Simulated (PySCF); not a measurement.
# CaCl (SMILES [Cl][Ca]) at UHF/STO-3G

What is the vertical doublet–quartet gap of CaCl at UHF/STO-3G? Input form: a Python script.

The results are computed with PySCF 2.14.0.

5 further runs of the same task are left out: 1 that didn't finish, 4 set aside as unsound or not needed.

## (1) The molecule

CaCl: 2 atoms, total charge 0, spin state doublet. SMILES: `[Cl][Ca]`. Geometry: a GFN2-xTB relaxation, a rough one for these elements and not checked as a minimum.

Bond lengths: Cl1–Ca2 2.364 Å.

## (2) The energy at UHF/STO-3G

Input file calc.py:

```python
# calcium monochloride
from pyscf import gto

mol = gto.Mole()
mol.atom = 'Cl 0.000000 0.000000 0.000000; Ca 0.000000 0.000000 2.364380'
mol.spin = 1
mol.basis = 'sto-3g'
mol.max_memory = 1860
mol.verbose = 4
mol.build()

mf = mol.UHF()
mf.conv_tol = 1e-10
mf.kernel()
if not mf.converged:
    mf = mf.newton().run(mf.mo_coeff, mf.mo_occ)

e_tot = mf.e_tot
print('E(%s) = %.9f' % ('HF', e_tot))
```

Started as:

```bash
OMP_NUM_THREADS=1 python calc.py
```

What it wrote:

```text
PySCF version 2.14.0

[INPUT] num. atoms = 2
[INPUT] num. electrons = 37
[INPUT] charge = 0
[INPUT] spin (= nelec alpha-beta = 2S) = 1
[INPUT] symmetry False subgroup None
[INPUT] Mole.unit = angstrom
[INPUT] Symbol           X                Y                Z      unit          X                Y                Z       unit  Magmom
[INPUT]  1 Cl     0.000000000000   0.000000000000   0.000000000000 AA    0.000000000000   0.000000000000   0.000000000000 Bohr   0.0
[INPUT]  2 Ca     0.000000000000   0.000000000000   2.364380000000 AA    0.000000000000   0.000000000000   4.468030654399 Bohr   0.0

nuclear repulsion = 76.09616546951
number of shells = 12
number of NR pGTOs = 66
number of NR cGTOs = 22
basis = sto-3g
ecp = {}

******** <class 'pyscf.scf.uhf.UHF'> ********
method = UHF
initial guess = minao
damping factor = 0
level_shift factor = 0
DIIS = <class 'pyscf.scf.diis.CDIIS'>
diis_start_cycle = 1
diis_space = 8
diis_damp = 0
SCF conv_tol = 1e-10
SCF conv_tol_grad = None
SCF max_cycles = 50
direct_scf = True
direct_scf_tol = 1e-13
number electrons alpha = 19  beta = 18
Set gradient conv threshold to 1e-05
init E= -1123.8148732999
[... the frontier-level lines of each cycle are left out ...]

cycle= 1 E= -1124.57209486167  delta_E= -0.757  |g|= 0.12  |ddm|=  1.5
cycle= 2 E= -1124.60676378804  delta_E= -0.0347  |g|= 0.0293  |ddm|= 0.59
cycle= 3 E= -1124.60918994542  delta_E= -0.00243  |g|= 0.00969  |ddm|= 0.173
cycle= 4 E= -1124.6095161479  delta_E= -0.000326  |g|= 0.00182  |ddm|= 0.0777
cycle= 5 E= -1124.60952707447  delta_E= -1.09e-05  |g|= 0.000681  |ddm|= 0.0128
cycle= 6 E= -1124.60952880863  delta_E= -1.73e-06  |g|= 0.000142  |ddm|= 0.00535
cycle= 7 E= -1124.60952888689  delta_E= -7.83e-08  |g|= 4.12e-05  |ddm|= 0.000996
cycle= 8 E= -1124.60952889414  delta_E= -7.25e-09  |g|= 6.37e-06  |ddm|= 0.000332
cycle= 9 E= -1124.60952889428  delta_E= -1.37e-10  |g|= 7.3e-07  |ddm|= 4.51e-05
cycle= 10 E= -1124.60952889428  delta_E= -4.55e-13  |g|= 1.58e-07  |ddm|= 2.73e-06
Extra cycle  E= -1124.60952889428  delta_E= -2.27e-13  |g|= 6.71e-08  |ddm|= 5.37e-07
converged SCF energy = -1124.60952889428  <S^2> = 0.75215571  2S+1 = 2.0021546
E(HF) = -1124.609528894
```

Wall time 0.85 s (1 thread of Arm Neoverse V1, shared host); peak memory 0.12 GiB.

## (3) The quartet

Input file calc.py:

```python
from pyscf import gto

molecule = gto.M(
    atom='''
Cl     0.000000     0.000000     0.000000
Ca     0.000000     0.000000     4.468031
''',
    spin=3,
    unit='bohr',
    verbose=3,
    basis='sto-3g',
    max_memory=1860,
)

myscf = molecule.UHF()
myscf.conv_tol = 1e-10
myscf.kernel()
if not myscf.converged:
    myscf = myscf.newton().run(myscf.mo_coeff, myscf.mo_occ)

energy = myscf.e_tot
print('E = %.10f Eh' % energy)
```

Started as:

```bash
OMP_NUM_THREADS=1 python calc.py
```

What it wrote:

```text
WARN: HOMO 0.150171470805239 >= LUMO -0.509029674326763

converged SCF energy = -1124.38915573557  <S^2> = 3.7504691  2S+1 = 4.0002345
E = -1124.3891557356 Eh
```

It took 0.85 s on 1 thread of Arm Neoverse V1, shared host; peak memory 0.12 GiB.

## (4) Outcome

Level: UHF/STO-3G.

| quantity | value |
| --- | --- |
| doublet: total energy | -1124.60953 Eh |
| doublet: dipole moment | 4.82 D |
| doublet: HOMO energy (highest over α and β) | -5.06 eV |
| doublet: LUMO energy (lowest over α and β) | 2.78 eV |
| doublet: ⟨S²⟩ | 0.752 |
| quartet: total energy | -1124.38916 Eh |
| quartet: dipole moment | 2.59 D |
| quartet: HOMO energy (highest over α and β) | -1.20 eV |
| quartet: LUMO energy (lowest over α and β) | -0.56 eV |
| quartet: ⟨S²⟩ | 3.750 |
| vertical energy of the quartet above the doublet | 5.997 eV |

In words: At this shape the quartet lies 6.00 eV (579 kJ/mol) above the doublet. In a minimal basis such a difference can be off by several eV, whatever the method.
